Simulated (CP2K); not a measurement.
# AlNH2Cl2 (SMILES [NH2][Al]([Cl])[Cl]) at PM6

Aim: the vertical singlet–triplet gap of AlNH2Cl2 at PM6, from 2 runs. 

Program for the calculation: CP2K 2026.2.

1 further run of the same task is left out (it didn't finish).

## 1. Starting point

AlNH2Cl2: 6 atoms, total charge 0, spin state singlet. As SMILES, `[NH2][Al]([Cl])[Cl]`. The coordinates come from a PBE0-D4/def2-TZVP relaxation.

Bond lengths: N1–Al2 1.747 Å, Al2–Cl3 2.082 Å, Al2–Cl4 2.082 Å, N1–H5 1.006 Å, N1–H6 1.006 Å. Angles: N1–Al2–Cl3 120.1°, N1–Al2–Cl4 120.1°, Cl3–Al2–Cl4 119.9°, Al2–N1–H5 124.4°, Al2–N1–H6 124.4°, H5–N1–H6 111.2°.

## 2. A single-point energy at PM6

job.inp

```
&global
    project_name job
    run_type ENERGY
    print_level MEDIUM
&end

&force_eval
    method Quickstep
    &dft
        charge 0
        multiplicity 1
        ! Quickstep
        &qs
            method PM6
            eps_default 1.0E-10
            &se
                &coulomb
                    cutoff [angstrom] 50
                    rc_range [angstrom] 0
                &end
                &exchange
                    cutoff [angstrom] 50
                    rc_range [angstrom] 0
                &end
            &end
        &end
        &poisson
            periodic NONE
            poisson_solver ANALYTIC
        &end
        ! self-consistent field
        &scf
            scf_guess ATOMIC
            eps_scf 1.0E-07
            max_scf 80
            &diagonalization
                algorithm STANDARD
            &end
            &mixing
                method DIRECT_P_MIXING
                alpha 0.4
            &end
        &end
        &print
            &moments
                periodic F
                reference COM
                max_moment 1
            &end
            &mo ON
                energies T
                occupation_numbers T
                ndigits 6
                &each
                    qs_scf 0
                &end
                add_last NUMERIC
            &end
            &hirshfeld OFF
            &end
        &end
    &end
    &subsys
        ! box in angstrom
        &cell
            abc [angstrom] 10.6 11.7 10.4
            periodic NONE
        &end
        &coord
            N      4.873150     7.024300     4.980200
            Al     5.140450     5.303600     5.117900
            Cl     6.590350     4.574600     6.422000
            Cl     4.009650     3.978300     3.978000
            H      5.380850     7.721700     5.498600
            H      4.191450     7.446800     4.372200
        &end
    &end
&end
```

Started as:

```
$ OMP_NUM_THREADS=1 cp2k.psmp -i job.inp > job.out 2>&1
```

The log of the run:

```text
CP2K| version string:                                       CP2K version 2026.2
[...]
 GLOBAL| Method name                                                        CP2K
[...]
 GLOBAL| Run type                                                         ENERGY
[...]
                             - Atoms:                                          6
[...]
                             - Spherical basis functions:                     33
[...]
 Number of electrons:                                                         24
[...]
     1 P_Mix/Diag. 0.40E+00    0.0     0.53756756       -24.3995377339 -2.44E+01
[...]
    15 DIIS/Diag.  0.37E-07    0.0     0.00000009       -28.3332499363 -7.11E-13
  *** SCF run converged in    15 steps ***
  Core-core repulsion energy [eV]:                           1051.27708145090605
  Core Hamiltonian energy [eV]:                             -1256.81497250871689
  Two-electron integral energy [eV]:                        -1130.89809772632134
  Electronic energy [eV]:                                   -1822.26402137187756
  Total energy [eV]:                                         -770.98693992097151
  Atomic reference energy [eV]:                               766.70625658843892
  Heat of formation [kcal/mol]:                               -98.71491056424591
[...]
 SE_DIPOLE| Moment [Debye]          0.49092102      -3.16136925       0.25238081
 SE_DIPOLE| Derivative [a.u.]       0.00000000       0.00000000       0.00000000
 ENERGY| Total FORCE_EVAL ( QS ) energy [hartree]            -28.333249936320691
[...]
```

Wall time 1.1 s (1 thread of Intel Xeon Platinum 8375C at 2.90GHz (Ice Lake), shared host); peak memory 0.18 GiB.

## 3. The triplet at the same level

mol.inp

```
&GLOBAL
  PROJECT mol
  RUN_TYPE ENERGY
  PRINT_LEVEL MEDIUM
&END GLOBAL
&FORCE_EVAL
  METHOD Quickstep
  &DFT
    MULTIPLICITY 3
    UKS T
    &QS
      METHOD PM6
      EPS_DEFAULT 1.0E-10
      &SE
        &COULOMB
          CUTOFF [angstrom] 50
          RC_RANGE [angstrom] 0
        &END COULOMB
        &EXCHANGE
          CUTOFF [angstrom] 50
          RC_RANGE [angstrom] 0
        &END EXCHANGE
      &END SE
    &END QS
    &POISSON
      PERIODIC NONE
      POISSON_SOLVER ANALYTIC
    &END POISSON
    &SCF
      SCF_GUESS ATOMIC
      EPS_SCF 1.0E-07
      MAX_SCF 30
      &OT
        MINIMIZER DIIS
        PRECONDITIONER FULL_ALL
      &END OT
      &OUTER_SCF
        EPS_SCF 1.0E-07
        MAX_SCF 5
      &END OUTER_SCF
    &END SCF
    &PRINT
      &MOMENTS
        PERIODIC F
        REFERENCE COM
        MAX_MOMENT 1
      &END MOMENTS
      &MO_CUBES
        NLUMO 5
        NHOMO -1
        WRITE_CUBE F
      &END MO_CUBES
      &HIRSHFELD OFF
      &END HIRSHFELD
    &END PRINT
  &END DFT
  &SUBSYS
    &CELL
      ABC 10.6 11.7 10.4
      PERIODIC NONE
    &END CELL
    &COORD
      N      4.873150     7.024300     4.980200
      Al     5.140450     5.303600     5.117900
      Cl     6.590350     4.574600     6.422000
      Cl     4.009650     3.978300     3.978000
      H      5.380850     7.721700     5.498600
      H      4.191450     7.446800     4.372200
    &END COORD
  &END SUBSYS
&END FORCE_EVAL
```

Started as:

```
$ OMP_NUM_THREADS=1 cp2k.psmp -i mol.inp > mol.out 2>&1
```

The log of the run:

```text
CP2K| version string:                                       CP2K version 2026.2
[...]
 GLOBAL| Method name                                                        CP2K
[...]
 GLOBAL| Run type                                                         ENERGY
[...]
                             - Atoms:                                          6
[...]
                             - Spherical basis functions:                     33
[...]
 Number of electrons:                                                         13
[...]
     1 OT DIIS     0.15E+00    0.0     0.15397871       -24.4618679332 -2.45E+01
[...]
    10 OT DIIS     0.15E+00    0.0     0.00000009       -28.1879687695 -3.00E-12
  *** SCF run converged in    10 steps ***
  Core-core repulsion energy [eV]:                           1051.27708145090605
  Core Hamiltonian energy [eV]:                             -1233.56449758292274
  Two-electron integral energy [eV]:                        -1169.49244438369260
  Electronic energy [eV]:                                   -1818.31071977476904
  Total energy [eV]:                                         -767.03363832386287
  Atomic reference energy [eV]:                               766.70625658843892
  Heat of formation [kcal/mol]:                                -7.54960276718974
[...]
 SE_DIPOLE| Moment [Debye]          0.84435923      -5.43775786       0.43474241
 SE_DIPOLE| Derivative [a.u.]       0.00000000       0.00000000       0.00000000
 *** WARNING in qs_scf_post_se.F:140 :: Printing of MO cube files not ***
 *** implemented for Semi-Empirical method.                           ***
 ENERGY| Total FORCE_EVAL ( QS ) energy [hartree]            -28.187968769513876
[...]
```

Wall time 2.6 s (1 thread of Intel Xeon Platinum 8375C at 2.90GHz (Ice Lake), shared host); peak memory 0.19 GiB.

## 4. Summary of results

Level: PM6.

| quantity | value |
| --- | --- |
| singlet: total energy | -28.33325 Eh |
| singlet: dipole moment | 3.21 D |
| singlet: HOMO energy | -10.32 eV |
| singlet: heat of formation | -98.7 kcal/mol |
| triplet: total energy | -28.18797 Eh |
| triplet: dipole moment | 5.52 D |
| triplet: heat of formation | -7.5 kcal/mol |
| vertical energy of the triplet above the singlet | 3.953 eV |

What this shows: At this shape the triplet lies 3.95 eV (381 kJ/mol) above the singlet.
